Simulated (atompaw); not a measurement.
# A PAW (atompaw) potential for ytterbium, from input to tests

Do these settings give a usable potential? It is generated, then checked for scattering, ghosts and hardness.

Program: atompaw 4.2.0.5. Reference atom: PBE, scalar-relativistic, spherical and spin-unpolarised. All values are calculated.

15 further runs of the same task are left out: 5 that didn't finish, 10 set aside as unsound or not needed.

### Step 1. The design

Typed settings, in words:

| Item | Value |
| --- | --- |
| element | ytterbium (Yb, Z = 70) |
| type | PAW |
| frozen core | [Kr] 4d10 |
| valence charge | 24 |
| reference configuration | 4f14 5s2 5p6 5d0 6s2 6p0 |
| partial waves | 5s (bound): rc 1.40 bohr; 6s (bound): rc 2.35 bohr; 5p (bound): rc 1.90 bohr; 6p (bound, empty): rc 2.35 bohr; 5d (bound, empty): rc 2.35 bohr; 5d channel at 0.3 Ry: rc 2.35 bohr; 4f (bound): rc 0.60 bohr; 4f channel at 2.05 Ry: rc 0.60 bohr |
| local potential | bessel scheme, radius 1.90 bohr |
| core correction | smooth core density matched at 1.90 bohr |
| augmentation charge | besselshape compensation charge, radius 2.25 bohr; PAW radius 2.35 bohr; waves and projectors: custom rrkj vanderbiltortho |

The outer shells as boxes (Hund's rule for the drawing; the calculation is spin-unpolarised):

```
[Kr] core
4d [↑↓][↑↓][↑↓][↑↓][↑↓]
4f [↑↓][↑↓][↑↓][↑↓][↑↓][↑↓][↑↓]
5s [↑↓]
5p [↑↓][↑↓][↑↓]
5d [  ][  ][  ][  ][  ]
6s [↑↓]
6p [  ][  ][  ]
```

An earlier all-electron run gives the scale for the radii.

All-electron outer shells of the reference configuration (PBE, scalar-relativistic, ld1.x):

| shell | level (eV) | outermost node (bohr) | outermost maximum (bohr) |
| --- | --- | --- | --- |
| 4p | -338.25 | 0.26 | 0.48 |
| 4d | -177.93 | 0.24 | 0.49 |
| 5s | -54.92 | 0.58 | 1.07 |
| 5p | -27.42 | 0.62 | 1.24 |
| 6s | -3.92 | 1.47 | 3.28 |
| 4f | -3.01 | – | 0.49 |
| 6p | -1.11 | 1.81 | 4.66 |
| 5d | -0.67 | 0.70 | 2.12 |

### Step 2. Generating the potential

The input, Yb.input:

```
Yb 70
GGA-PBE scalarrelativistic loggrid 2001 logderivrange -6 5 276
6 6 5 4 0 0
6 1 0
5 2 0
0 0 0
c
c
c
c
v
v
c
c
c
v
v
c
c
v
v
3
2.35 2.25 1.90 1.90
n
n
y
0.3
n
y
2.05
n
custom rrkj vanderbiltortho besselshape
bessel
1.40
2.35
1.90
2.35
2.35
2.35
0.60
0.60
PWSCFOUT
UPFDX 0.0125d0 UPFXMIN -7.d0 UPFZMESH 70.d0
END
```

Started as:

```sh
atompaw < Yb.input > Yb.log
```

The output, the file Yb (summary file):

```text
 Completed calculations for Yb (AE)

 Exchange-correlation type: GGA, Perdew-Burke-Ernzerhof

 Radial integration grid is logarithmic 
 r0 =   9.7284957E-05 h =   6.8099470E-03   n =      2001 rmax =   8.0000000E+01

 Scalar relativistic calculation

 AEatom converged in  72 iterations
   nz     =  70.00
   delta  =       1.908638266126E-15

 All Electron Orbital energies:         
  n  l      occupancy      energy
  1  0      2.0000000E+00 -4.5014853E+03
  2  0      2.0000000E+00 -7.6265601E+02
  3  0      2.0000000E+00 -1.7190184E+02
  4  0      2.0000000E+00 -3.3818710E+01
  5  0      2.0000000E+00 -4.0371736E+00
  6  0      2.0000000E+00 -2.8813372E-01
  2  1      6.0000000E+00 -6.7208929E+02
  3  1      6.0000000E+00 -1.4460612E+02
  4  1      6.0000000E+00 -2.4861437E+01
  5  1      6.0000000E+00 -2.0157664E+00
  6  1      0.0000000E+00 -8.1342736E-02
  3  2      1.0000000E+01 -1.1139965E+02
  4  2      1.0000000E+01 -1.3078161E+01
  5  2      0.0000000E+00 -4.9093277E-02
  4  3      1.4000000E+01 -2.2178771E-01

 Total energy
   Total                    :   -28119.60969856126758

 ---
 Completed calculations for Yb (SC)

 Exchange-correlation type: GGA, Perdew-Burke-Ernzerhof

 Radial integration grid is logarithmic 
 r0 =   9.7284957E-05 h =   6.8099470E-03   n =      2001 rmax =   8.0000000E+01

 Scalar relativistic calculation

 SCatom converged in   4 iterations
   nz     =  70.00
   delta  =       1.173813590436E-14

 Valence Electron Orbital energies:         
  n  l      occupancy      energy
   5  0      2.0000000E+00 -4.0371736E+00
   6  0      2.0000000E+00 -2.8813372E-01
   5  1      6.0000000E+00 -2.0157664E+00
   6  1      0.0000000E+00 -8.1342736E-02
   5  2      0.0000000E+00 -4.9093277E-02
   4  3      1.4000000E+01 -2.2178771E-01

 Total energy
   Total                    :   -28119.60969856706652
   Valence                  :    -1011.40768072749438

 PAW parameters: 
       lmax =            3
         rc =    2.3500436447757203     
        irc =         1483
   rc_shape =    2.2559529809191665     
    rc_vloc =    1.9027796913019637     
    rc_core =    1.9027796913019637     
   Vloc: truncated form - Vps(r)=A.sin(qr)/r for r<rc
   Projector type: RRKJ pseudization + Vanderbilt ortho.
   Bessel compensation charge shape zeroed at   2.2560E+00

 Number of basis functions     8
 No.   n  nodes  l      Energy         Cp coeff         Occ
  1    5    4    0   -0.4037174E+01  0.3646964E+00  0.2000000E+01
  2    6    5    0   -0.2881337E+00 -0.3443882E+01  0.2000000E+01
  3    5    3    1   -0.2015766E+01 -0.1423642E+01  0.6000000E+01
  4    6    4    1   -0.8134274E-01 -0.1244098E+02  0.0000000E+00
  5    5    2    2   -0.4909328E-01  0.2099838E+04  0.0000000E+00
  6  999    3    2    0.3000000E+00  0.2923148E+03  0.0000000E+00
  7    4    0    3   -0.2217877E+00 -0.6265427E+00  0.1400000E+02
  8  999    1    3    0.2050000E+01 -0.3538182E+01  0.0000000E+00

 Eigenvalues of overlap operator (in the basis of projectors):
    1        4.05559289E-02
    2        1.45234682E-01
    3        5.93788854E-01
    4        1.23235750E+00
    5        1.57793215E+01
    6        5.59600641E+01
    7        6.02753099E+01
    8        1.39475175E+03

 Orbital leakage outside PAW augmentation regions
   orb  is_core?  %out_of_sphere
   1 0    T           0.00
   2 0    T           0.00
   3 0    T           0.00
   4 0    T           0.00
   5 0    F           1.29
   6 0    F          89.61
   2 1    T           0.00
   3 1    T           0.00
   4 1    T           0.00
   5 1    F           6.19
   6 1    F          97.57
   3 2    T           0.00
   4 2    T           0.00
   5 2    F          72.25
   4 3    F           1.73

 Summary of PAW energies
   Total valence energy     :  -1011.41569146270763
   Smooth energy            :    471.57573706329623
   One center               :  -1482.99142852600380
   Smooth kinetic           :    539.39579535719827
   Vloc energy              :    -30.59140065760860
   Smooth exch-corr         :    -47.02526326665785
   One-center xc            :   -538.52312699869242
```

Wall time 36 s (1 thread of AMD EPYC 7R13, shared host).

All-electron and pseudo partial waves u(r) = r·R(r), from the program's wave files:

```csv
r (bohr),5d AE,5d PS
0.090,0.1005,0.0003
0.181,0.0732,0.0022
0.271,-0.0667,0.0072
0.362,-0.1625,0.0167
0.452,-0.1777,0.0314
0.542,-0.1356,0.0518
0.633,-0.0631,0.0783
0.723,0.0184,0.1099
0.813,0.0985,0.1461
0.904,0.1726,0.1860
0.994,0.2367,0.2275
1.085,0.2920,0.2698
1.175,0.3376,0.3106
1.265,0.3750,0.3488
1.356,0.4055,0.3837
1.446,0.4295,0.4136
1.537,0.4484,0.4385
1.627,0.4627,0.4579
1.717,0.4733,0.4722
1.808,0.4810,0.4820
1.898,0.4860,0.4878
1.988,0.4890,0.4907
2.079,0.4904,0.4914
2.169,0.4904,0.4908
2.260,0.4893,0.4894
2.350,0.4874,0.4874
```

### Step 3. Scattering by logarithmic derivatives

Taken from the files of the generation run. The phase is arctan(r·u′/u) with u = r·R, unwrapped, with energies in Ry. A pole is an energy at which the radial function vanishes at the test radius. The pseudo phase is shifted by a multiple of π to meet the all-electron one at the reference energy. Levels narrower than the energy grid can be missing from the poles. The last column is the largest difference on the grid between −1 and +1 Ry.

| channel | radius (bohr) | reference (Ry) | poles AE | poles PS | window around the reference with phases within 0.05 rad (Ry) | largest difference near zero (rad) |
| --- | --- | --- | --- | --- | --- | --- |
| s | 2.35 | -0.29 | -3.87 | -3.87, 4.98 | the whole range | 0.004 |
| p | 2.35 | -0.08 | -1.57 | -1.57 | the whole range | 0.001 |
| d | 2.35 | -0.05 | 1.63 | 1.63 | below 4.7 | 0.000 |
| f | 2.35 | -0.22 | -0.16 | -0.16 | the whole range | 0.003 |

Phases (rad) along the scan:

```csv
E (Ry),s AE,s PS,p AE,p PS
-6.00,1.357,1.357,1.375,1.375
-5.52,1.336,1.335,1.363,1.363
-5.04,1.298,1.298,1.348,1.348
-4.56,1.190,1.189,1.328,1.329
-4.08,-1.168,-1.168,1.301,1.301
-3.60,-1.683,-1.683,1.258,1.259
-3.12,-1.754,-1.754,1.176,1.177
-2.64,-1.797,-1.797,0.920,0.921
-2.16,-1.836,-1.836,-0.831,-0.831
-1.68,-1.881,-1.881,-1.525,-1.525
-1.20,-1.940,-1.940,-1.666,-1.666
-0.72,-2.025,-2.026,-1.740,-1.740
-0.24,-2.167,-2.167,-1.799,-1.799
0.24,-2.438,-2.438,-1.862,-1.862
0.72,-2.996,-2.998,-1.943,-1.943
1.20,-3.728,-3.733,-2.066,-2.065
1.68,-4.163,-4.168,-2.286,-2.281
2.16,-4.374,-4.378,-2.747,-2.728
2.64,-4.490,-4.494,-3.510,-3.476
3.12,-4.563,-4.567,-4.055,-4.030
3.60,-4.614,-4.619,-4.312,-4.295
4.08,-4.652,-4.657,-4.447,-4.434
4.56,-4.683,-4.689,-4.528,-4.518
```

### Step 4. Plane-wave convergence, by spherical Bessel functions

A separate test, outside the generator: the pseudo-atom's Hamiltonian at the reference potential is diagonalised in spherical Bessel functions j_l(qr) that vanish at 20 bohr, with q² up to the cutoff.

All-electron valence levels (Ry): 5s -4.0372, 6s -0.2881, 5p -2.0158, 6p -0.0813, 5d -0.0491, 4f -0.2218. The lowest levels of each channel (Ry) by cutoff; the last column sums, over occupied levels, occupation times the distance from the level at 400 Ry. A positive value at high cutoff is not a bound level.

```csv
cutoff (Ry),s #1,s #2,p #1,p #2,d #1,f #1,Σ f·Δε (mRy)
8,-3.9842,-0.2439,-1.9250,-0.0620,-0.0178,0.0978,5140.5
25,-4.0360,-0.2879,-2.0154,-0.0811,-0.0490,0.0978,4406.4
50,-4.0370,-0.2881,-2.0158,-0.0813,-0.0491,0.0978,4401.6
100,-4.0371,-0.2881,-2.0158,-0.0813,-0.0491,0.0978,4401.1
180,-4.0371,-0.2881,-2.0158,-0.0813,-0.0491,0.0978,4400.9
400,-4.0371,-0.2881,-2.0158,-0.0813,-0.0491,-0.2166,0.0
```

The sum stays within 10 mRy only somewhere over 300 Ry and within 1 mRy only somewhere over 300 Ry. The sum leaves out empty levels, which can need more. Ghost test: no level below the all-electron spectrum of its channel (s, p, d, f tested).

### Step 5. Results

| quantity | value |
| --- | --- |
| cutoffs for 10 and 1 mRy, occupied levels | over 300 Ry and over 300 Ry |
| bound ghosts | none found |
| largest phase difference near zero energy, channels read | 0.004 rad |
| lowest eigenvalue of the overlap (Bessel basis) | 0.058 (s) |
| share of valence orbitals outside the PAW sphere | 5s 1 %, 6s 90 %, 5p 6 %, 6p 98 %, 5d 72 %, 4f 2 % |
| UPF file | written |

**Reading.** It counts as very hard, with over 300 Ry needed at the looser tolerance. The slowest occupied level is 4f: taken alone it needs over 300 Ry to come within 1 mRy, against 30 Ry for 5s. The Bessel-basis test finds no level below the valence levels. Near zero energy the phases of the channels with partial waves agree within 0.004 rad.
